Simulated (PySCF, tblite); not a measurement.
# C5H10B2GeS: geometry, infrared bands and NMR shifts

Wanted: the infrared bands and NMR shifts of C5H10B2GeS (`BSB/C(C)=[CH]\[GeH2][C]#C`), by calculation.

Computed with tblite 0.8.0 and PySCF 2.14.0, with density-fitted response routines of our own, on a single molecule in the gas phase. Atoms are numbered from 0 throughout.

## 1. The molecule as given

19 atoms, charge 0, multiplicity 1; geometry from: force field or distance geometry start.

Bonds of the start (Å): B0–S1 1.88, S1–B2 1.88, B2–C3 1.56, C3–C4 1.50, C3–C5 1.34, C5–Ge6 1.91, Ge6–C7 1.89, C7–C8 1.22, B0–H9 1.16, B0–H10 1.18, B2–H11 1.21, C4–H12 1.12, C4–H13 1.11, C4–H14 1.11, C5–H15 1.08, Ge6–H16 1.55, Ge6–H17 1.56, C8–H18 1.07.

## 2. Optimising the geometry with GFN2-xTB

Job settings and geometry (Å):

```
{"job": {"kind": "relax", "xc": "GFN2-xTB", "basis": "xTB"}, "charge": 0, "multiplicity": 1}
B      3.416700     1.579000    -0.072500
S      2.066600     1.244700     1.195300
B      0.436100     0.839200     0.348700
C      0.300000    -0.590700    -0.248700
C      1.395300    -1.177000    -1.092400
C     -0.779000    -1.344100     0.005000
Ge    -2.238100    -0.734400     1.077900
C     -3.241700     0.527600     0.092600
C     -3.887000     1.343200    -0.538200
H      4.510500     1.735000     0.286300
H      3.226700     1.251900    -1.190700
H      0.001200     1.729700    -0.337100
H      1.328100    -2.298400    -1.058000
H      2.395600    -0.941400    -0.679200
H      1.270500    -0.824800    -2.142800
H     -0.823400    -2.338200    -0.406900
H     -3.164700    -1.931900     1.398700
H     -1.771500    -0.142600     2.443900
H     -4.451700     2.082500    -1.074200
```

Started as:

```
$ OMP_NUM_THREADS=1 python probes_run.py task.json out
```

This one command runs all jobs of the session in turn.

The program printed:

```text
step      E/eV     max force
  0    -634.42481    2.705
  1    -634.65675    2.740
  2    -634.79731    4.933
  3    -635.03195    1.047
  4    -635.10333    0.631
  5    -635.14515    0.484
  6    -635.15808    0.329
  7    -635.17226    0.321
  8    -635.18054    0.296
  9    -635.19088    0.212
 10    -635.19807    0.215
 11    -635.20504    0.225
 12    -635.21213    0.214
 13    -635.21996    0.237
 14    -635.22729    0.223
 15    -635.23339    0.184
 16    -635.23822    0.200
 17    -635.24304    0.186
 18    -635.24860    0.206
 19    -635.25442    0.239
 20    -635.25972    0.192
 21    -635.26392    0.152
 22    -635.26727    0.136
 23    -635.27080    0.203
 24    -635.27459    0.197
 25    -635.27752    0.127
 26    -635.27926    0.088
 27    -635.28053    0.091
 28    -635.28196    0.110
 29    -635.28385    0.116
 30    -635.28598    0.123
 31    -635.28781    0.102
 32    -635.28926    0.085
 33    -635.29067    0.097
 34    -635.29230    0.140
 35    -635.29402    0.110
 36    -635.29581    0.121
 37    -635.29756    0.122
 38    -635.29906    0.100
 39    -635.30024    0.081
 40    -635.30149    0.085
 41    -635.30266    0.083
 42    -635.30383    0.102
 43    -635.30487    0.081
 44    -635.30578    0.070
 45    -635.30657    0.078
 46    -635.30737    0.081
 47    -635.30817    0.068
 48    -635.30890    0.065
 49    -635.30952    0.070
 50    -635.31013    0.061
 51    -635.31085    0.084
 52    -635.31179    0.108
 53    -635.31290    0.093
 54    -635.31394    0.096
 55    -635.31470    0.088
 56    -635.31533    0.075
 57    -635.31596    0.083
 58    -635.31669    0.086
 59    -635.31751    0.087
 60    -635.31841    0.083
 61    -635.31939    0.106
 62    -635.32047    0.106
 63    -635.32152    0.083
 64    -635.32247    0.071
 65    -635.32327    0.096
 66    -635.32414    0.128
 67    -635.32516    0.118
 68    -635.32652    0.074
 69    -635.32735    0.063
 70    -635.32820    0.080
 71    -635.32894    0.089
 72    -635.32978    0.084
 73    -635.33062    0.080
 74    -635.33143    0.068
 75    -635.33226    0.084
 76    -635.33324    0.107
 77    -635.33418    0.119
 78    -635.33536    0.090
 79    -635.33629    0.084
 80    -635.33682    0.057
 81    -635.33735    0.053
 82    -635.33822    0.060
 83    -635.33865    0.056
 84    -635.33916    0.058
 85    -635.33953    0.055
 86    -635.33989    0.043
 87    -635.34013    0.033
 88    -635.34028    0.024
 89    -635.34038    0.023
 90    -635.34048    0.027
 91    -635.34062    0.035
 92    -635.34079    0.029
 93    -635.34093    0.031
 94    -635.34105    0.032
 95    -635.34119    0.031
 96    -635.34136    0.041
 97    -635.34155    0.033
 98    -635.34167    0.023
 99    -635.34174    0.022
100    -635.34183    0.022
101    -635.34198    0.037
102    -635.34224    0.044
103    -635.34256    0.047
104    -635.34287    0.054
105    -635.34317    0.053
106    -635.34354    0.072
107    -635.34402    0.142
108    -635.34468    0.083
109    -635.34557    0.051
110    -635.34593    0.053
111    -635.34648    0.081
112    -635.34740    0.065
113    -635.34846    0.102
114    -635.34918    0.088
115    -635.34981    0.068
116    -635.35021    0.069
117    -635.35081    0.055
118    -635.35141    0.043
119    -635.35202    0.051
120    -635.35281    0.057
121    -635.35345    0.063
122    -635.35390    0.050
123    -635.35429    0.050
124    -635.35479    0.049
125    -635.35559    0.077
126    -635.35688    0.099
127    -635.35816    0.123
128    -635.35934    0.100
129    -635.36030    0.109
130    -635.36125    0.122
131    -635.36201    0.083
132    -635.36281    0.084
133    -635.36374    0.057
134    -635.36425    0.058
135    -635.36461    0.053
136    -635.36482    0.058
137    -635.36523    0.044
138    -635.36556    0.040
139    -635.36585    0.043
140    -635.36618    0.053
141    -635.36674    0.052
142    -635.36749    0.076
143    -635.36853    0.085
144    -635.36963    0.079
145    -635.37074    0.079
146    -635.37115    0.117
147    -635.37263    0.098
148    -635.37355    0.103
149    -635.37594    0.088
150    -635.37692    0.081
151    -635.37887    0.097
152    -635.37985    0.071
153    -635.38121    0.095
154    -635.38330    0.106
155    -635.38518    0.088
156    -635.38622    0.110
157    -635.38769    0.078
158    -635.38935    0.115
159    -635.38839    0.177
160    -635.39134    0.106
161    -635.39224    0.081
162    -635.39411    0.089
163    -635.39772    0.218
164    -635.40022    0.107
165    -635.40229    0.084
166    -635.40567    0.163
167    -635.40850    0.127
168    -635.41196    0.201
169    -635.41697    0.170
170    -635.42001    0.196
171    -635.42259    0.259
172    -635.42656    0.225
173    -635.43096    0.193
174    -635.43620    0.212
175    -635.43865    0.154
176    -635.44022    0.295
177    -635.44278    0.202
178    -635.44424    0.228
179    -635.44729    0.174
180    -635.45073    0.185
181    -635.45563    0.174
182    -635.46079    0.284
183    -635.46265    0.228
184    -635.45374    0.952
185    -635.46867    0.134
186    -635.47106    0.195
187    -635.47415    0.163
188    -635.48123    0.157
189    -635.48479    0.229
190    -635.48698    0.246
191    -635.49070    0.170
192    -635.49352    0.115
193    -635.49587    0.140
194    -635.49786    0.110
195    -635.50023    0.129
196    -635.50351    0.109
197    -635.50675    0.183
198    -635.50930    0.120
199    -635.51199    0.134
200    -635.51271    0.213
201    -635.51707    0.179
202    -635.51922    0.150
203    -635.52226    0.158
204    -635.52659    0.216
205    -635.52872    0.223
206    -635.53053    0.169
207    -635.53164    0.197
208    -635.53368    0.155
209    -635.53546    0.092
210    -635.53704    0.148
211    -635.53902    0.074
212    -635.53998    0.086
213    -635.54058    0.061
214    -635.54111    0.076
215    -635.54176    0.068
216    -635.54237    0.046
217    -635.54290    0.041
218    -635.54318    0.036
219    -635.54370    0.053
220    -635.54434    0.072
221    -635.54534    0.076
222    -635.54664    0.079
223    -635.54816    0.093
224    -635.54961    0.082
225    -635.55090    0.077
226    -635.55207    0.077
227    -635.55321    0.077
228    -635.55429    0.070
229    -635.55529    0.074
230    -635.55626    0.094
231    -635.55719    0.105
232    -635.55808    0.078
233    -635.55889    0.057
234    -635.55956    0.050
235    -635.56014    0.043
236    -635.56074    0.068
237    -635.56135    0.079
238    -635.56191    0.061
239    -635.56234    0.033
240    -635.56257    0.026
241    -635.56272    0.026
242    -635.56286    0.025
243    -635.56303    0.038
244    -635.56320    0.037
245    -635.56337    0.026
246    -635.56354    0.030
247    -635.56372    0.033
248    -635.56393    0.044
249    -635.56411    0.046
250    -635.56425    0.046
251    -635.56436    0.045
252    -635.56445    0.032
253    -635.56452    0.027
254    -635.56460    0.024
255    -635.56468    0.040
256    -635.56477    0.047
257    -635.56487    0.036
258    -635.56494    0.022
259    -635.56499    0.016
260    -635.56503    0.023
261    -635.56507    0.023
262    -635.56511    0.020
263    -635.56513    0.012
264    -635.56515    0.009
```

Relaxation path: (not every step is listed)

| step | energy from step 0 (eV) | largest force (eV/Å) |
| --- | --- | --- |
| 0 | 0.0000 | 2.7054 |
| 1 | -0.2319 | 2.7402 |
| 2 | -0.3725 | 4.9329 |
| 3 | -0.6071 | 1.0466 |
| 4 | -0.6785 | 0.6311 |
| 5 | -0.7203 | 0.4840 |
| 6 | -0.7333 | 0.3288 |
| 7 | -0.7475 | 0.3214 |
| 8 | -0.7557 | 0.2955 |
| 33 | -0.8659 | 0.0965 |
| 58 | -0.8919 | 0.0860 |
| 83 | -0.9138 | 0.0562 |
| 108 | -0.9199 | 0.0828 |
| 133 | -0.9389 | 0.0565 |
| 158 | -0.9645 | 0.1154 |
| 183 | -1.0378 | 0.2281 |
| 208 | -1.1089 | 0.1552 |
| 233 | -1.1341 | 0.0571 |
| 258 | -1.1401 | 0.0220 |
| 259 | -1.1402 | 0.0156 |
| 260 | -1.1402 | 0.0233 |
| 261 | -1.1403 | 0.0230 |
| 262 | -1.1403 | 0.0200 |
| 263 | -1.1403 | 0.0117 |
| 264 | -1.1403 | 0.0094 |

Distances of close pairs at the start and the end, largest changes first:

| bond | before (Å) | after (Å) | change (Å) |
| --- | --- | --- | --- |
| B0–S1 | 1.882 | 1.773 | -0.109 |
| S1–B2 | 1.881 | 1.791 | -0.090 |
| Ge6–H17 | 1.560 | 1.501 | -0.059 |
| Ge6–H16 | 1.548 | 1.507 | -0.041 |
| C4–H12 | 1.124 | 1.088 | -0.036 |
| C5–Ge6 | 1.911 | 1.946 | +0.035 |
| B2–H11 | 1.205 | 1.170 | -0.035 |
| C4–H14 | 1.115 | 1.090 | -0.025 |

The next job starts from the end point, and lists it.

## 3. Infrared spectrum with GFN2-xTB

Job settings and geometry (Å):

```
{"job": {"kind": "ir", "xc": "GFN2-xTB", "basis": "xTB"}, "charge": 0, "multiplicity": 1}
B      0.596907     2.029033    -0.582608
S      1.064807     1.638857     1.082762
B      1.421706    -0.115735     1.124775
C      0.873763    -1.119446     0.073381
C      1.877037    -1.987040    -0.640918
C     -0.435074    -1.260186    -0.164510
Ge    -1.874840    -0.261693     0.683200
C     -2.285814     1.311285    -0.305479
C     -2.526618     2.292159    -0.959595
H      0.370491     3.149498    -0.809804
H      0.657330     1.225478    -1.425947
H      2.075441    -0.484681     2.022360
H      1.386609    -2.730825    -1.266151
H      2.516255    -2.491457     0.082022
H      2.518869    -1.369805    -1.270057
H     -0.761489    -2.017995    -0.872688
H     -3.127242    -1.099560     0.656903
H     -1.611644     0.147171     2.103495
H     -2.746299     3.154191    -1.523437
```

The program printed:

```text
mode    cm-1     km/mol
  1      29.5      0.38
  2      57.4      0.38
  3      63.1      0.12
  4     100.1      7.96
  5     113.7      0.98
  6     129.6      1.80
  7     161.4      0.20
  8     189.7      0.37
  9     206.9      2.04
 10     263.3      1.14
 11     285.3      7.76
 12     292.0     20.51
 13     332.8      6.63
 14     368.9      2.33
 15     442.9     64.98
 16     461.9     27.63
 17     509.2     35.00
 18     614.5      9.44
 19     660.0     37.91
 20     671.5     19.01
 21     683.7     84.64
 22     695.2    247.29
 23     715.5     55.13
 24     723.9     22.66
 25     773.5     78.19
 26     796.5     55.62
 27     805.2    119.47
 28     823.9     31.25
 29     834.0    138.65
 30     880.9      9.47
 31    1001.1     14.90
 32    1019.5      7.97
 33    1051.0     82.18
 34    1138.5     10.10
 35    1165.6     73.34
 36    1280.9     20.39
 37    1395.1      4.29
 38    1473.7      6.70
 39    1482.4      7.80
 40    1615.8     18.07
 41    1945.9    332.99
 42    2007.1    455.50
 43    2181.1     18.82
 44    2644.8     89.19
 45    2658.8     64.46
 46    2710.9     75.85
 47    2969.8     43.81
 48    2996.6     19.06
 49    3019.2     24.02
 50    3022.1     32.74
 51    3343.1      0.08
```

Which atoms move in the most intense modes:

| cm⁻¹ | km/mol | atoms |
| --- | --- | --- |
| 684 | 84.6 | H18 56 %, H11 13 %, C8 10 % |
| 695 | 247.3 | H17 32 %, H18 20 %, H16 17 % |
| 805 | 119.5 | H15 29 %, H9 20 %, B0 13 %, H10 11 % |
| 834 | 138.7 | H17 46 %, H16 45 % |
| 1051 | 82.2 | H11 39 %, B2 18 %, H12 14 % |
| 1946 | 333.0 | H16 74 %, H17 25 % |
| 2007 | 455.5 | H17 73 %, H16 25 % |
| 2645 | 89.2 | H11 92 % |

## 4. Nuclear shieldings: PBE0/pcSseg-1

Settings changed since step 3:

```diff
@@ -1,2 +1,2 @@
-{"job": {"kind": "ir", "xc": "GFN2-xTB", "basis": "xTB"}, "charge": 0, "multiplicity": 1}
+{"job": {"kind": "nmr", "xc": "PBE0", "basis": "pcSseg-1"}, "charge": 0, "multiplicity": 1}
 B      0.596907     2.029033    -0.582608
```

Level: GIAO PBE0/pcSseg-1 NMR shielding, non-relativistic, gas phase.

The program printed:

```text
coarse grid: 74712 points
cycle   1  E = -2720.2926012322  dE =  2.791e-01  |g| = 9.547e-01  |ddm| = 4.229e+00
cycle   2  E = -2720.2695144053  dE =  2.309e-02  |g| = 9.812e-01  |ddm| = 1.281e+00
cycle   3  E = -2720.3838316875  dE = -1.143e-01  |g| = 9.087e-02  |ddm| = 7.576e-01
cycle   4  E = -2720.3849278440  dE = -1.096e-03  |g| = 4.160e-02  |ddm| = 1.210e-01
cycle   5  E = -2720.3853218527  dE = -3.940e-04  |g| = 1.428e-02  |ddm| = 4.561e-02
cycle   6  E = -2720.3853684703  dE = -4.662e-05  |g| = 5.154e-03  |ddm| = 1.420e-02
cycle   7  E = -2720.3853749469  dE = -6.477e-06  |g| = 1.145e-03  |ddm| = 5.116e-03
final grid: 156960 points
cycle   8  E = -2720.3853714799  dE =  5.348e-07  |g| = 1.861e-03  |ddm| = 3.644e-03
cycle   9  E = -2720.3853690132  dE =  2.467e-06  |g| = 3.567e-03  |ddm| = 5.027e-03
cycle  10  E = -2720.3853723984  dE = -3.385e-06  |g| = 3.652e-04  |ddm| = 3.205e-03
cycle  11  E = -2720.3853724328  dE = -3.437e-08  |g| = 8.081e-05  |ddm| = 3.965e-04
cycle  12  E = -2720.3853724343  dE = -1.583e-09  |g| = 1.676e-05  |ddm| = 6.655e-05
cycle  13  E = -2720.3853724344  dE = -7.549e-11  |g| = 2.862e-06  |ddm| = 1.978e-05
converged SCF energy = -2720.3853724344

GIAO shielding tensors (ppm)
atom      isotropic    diamagn.    paramagn.     s11        s22        s33       span
  0 B       36.230     199.041    -162.812    -15.198     -7.827    131.714    146.912
  1 S      350.285    1060.960    -710.675     98.951    187.388    764.516    665.565
  2 B       26.860     197.576    -170.716    -29.845     -6.486    116.913    146.757
  3 C        8.977     260.677    -251.700   -108.282    -19.323    154.536    262.818
  4 C      156.768     246.202     -89.434    140.119    144.783    185.402     45.283
  5 C       49.182     259.988    -210.806    -46.558     40.485    153.619    200.177
  6 Ge    1546.090    2754.794   -1208.704   1512.554   1541.065   1584.650     72.096
  7 C       96.312     269.782    -173.470     -3.723      4.874    287.783    291.507
  8 C       81.765     259.822    -178.057     -3.406      0.102    248.599    252.005
  9 H       24.659      32.654      -7.996     19.783     25.584     28.609      8.826
 10 H       24.805      33.818      -9.013     18.582     26.520     29.313     10.731
 11 H       24.119      30.596      -6.477     20.597     24.902     26.859      6.262
 12 H       29.599      29.495       0.105     26.187     28.733     33.878      7.691
 13 H       29.229      27.642       1.588     25.352     27.442     34.894      9.542
 14 H       29.593      29.141       0.452     25.970     28.193     34.617      8.646
 15 H       25.073      33.908      -8.835     21.637     25.132     28.449      6.813
 16 H       27.470      27.342       0.128     20.750     22.047     39.613     18.863
 17 H       27.565      28.936      -1.371     21.224     23.748     37.724     16.500
 18 H       29.879      33.548      -3.669     24.255     25.165     40.217     15.962
```

Wall time 1.8 min (1 thread of Arm Neoverse N1, shared host); peak memory 1 GiB.

The references, computed at this level on geometries of the same kind, shield at (ppm): 1H TMS 31.72, 13C TMS 186.9, 11B BF3·OEt2 100.1, 33S CS2 504, 73Ge GeMe4 1331. Their shielding less the atom's gives the shift. The references are single molecules in the gas phase. Atoms listed in one row are averaged.

| atoms | environment | σ (ppm) | δ (ppm) |
| --- | --- | --- | --- |
| C3 | fully substituted alkene carbon | 9.0 | 177.9 |
| C5 | alkene CH | 49.2 | 137.7 |
| C8 | terminal alkyne carbon | 81.8 | 105.2 |
| C7 | alkyne carbon | 96.3 | 90.6 |
| C4 | allylic methyl carbon | 156.8 | 30.2 |
| H11 | hydrogen on a boron bonded to C, S | 24.12 | 7.60 |
| H9, H10 | hydrogen on a boron bonded to S | 24.73 | 6.99 |
| H15 | hydrogen on an alkene CH | 25.07 | 6.64 |
| H16, H17 | hydrogen on a germanium bonded to 2 C | 27.52 | 4.20 |
| H12, H13, H14 | hydrogen on an allylic methyl carbon | 29.47 | 2.24 |
| H18 | hydrogen on a terminal alkyne carbon | 29.88 | 1.84 |
| B2 | boron bonded to C, S, H | 26.9 | 73.2 |
| B0 | boron bonded to S, 2 H | 36.2 | 63.8 |
| S1 | sulfur bonded to 2 B | 350 | 153 |
| Ge6 | germanium bonded to 2 C, 2 H | 1546 | -215 |

The run also stored atomic charges by several schemes (e):

| atoms | Mulliken | IAO | Hirshfeld | ESP fit |
| --- | --- | --- | --- | --- |
| B0 | 0.02 | -0.15 | 0.08 | 0.25 |
| S1 | -0.22 | 0.13 | -0.02 | -0.28 |
| B2 | 0.25 | -0.01 | 0.12 | 0.32 |
| C3 | -0.38 | -0.07 | -0.05 | 0.08 |
| C4 | -0.18 | -0.41 | -0.11 | -0.50 |
| C5 | -0.38 | -0.38 | -0.13 | -0.36 |
| Ge6 | 0.59 | 0.65 | 0.34 | 0.25 |
| C7 | -0.17 | -0.29 | -0.14 | -0.05 |
| C8 | -0.28 | -0.19 | -0.08 | -0.39 |

Mayer bond orders: B0–S1 1.14, S1–B2 1.17, B2–C3 0.97, C3–C4 1.06, C3–C5 1.81, C5–Ge6 0.92, Ge6–C7 0.76, C7–C8 2.66.

## 5. Summary of results

| quantity | value |
| --- | --- |
| strongest single infrared mode (GFN2-xTB) | 2007 cm⁻¹, 456 km/mol |
| zero-point energy (GFN2-xTB) | 79.8 kcal/mol |
| 13C shifts against TMS (PBE0/pcSseg-1) | 177.9, 137.7, 105.2, 90.6, 30.2 ppm |
| 1H shifts against TMS (PBE0/pcSseg-1, means over atoms taken as alike) | 7.60, 6.99, 6.64, 4.20, 2.24, 1.84 ppm |
| 11B shifts against BF3·OEt2 (PBE0/pcSseg-1) | 73.2, 63.8 ppm |
| 33S shifts against CS2 (PBE0/pcSseg-1) | 153 ppm |
| 73Ge shifts against GeMe4 (PBE0/pcSseg-1) | -215 ppm |

What this shows: Relaxing lowered the energy by 1.140 eV in 264 steps; the close pair that moved most is B0–S1, from 1.882 to 1.773 Å. All 51 modes are real, so the xTB geometry is a minimum. The strongest single mode, at 2007 cm⁻¹, moves mainly H17. GFN2-xTB is a fitted tight-binding method: band positions and strengths are rough. Its intensities can rank the bands wrongly. At PBE0/pcSseg-1: The widest tensor belongs to S1: span 666 ppm, with a paramagnetic part of -711 ppm. Spin-orbit coupling is left out, which matters for shieldings and couplings at and beside the heavy atoms.
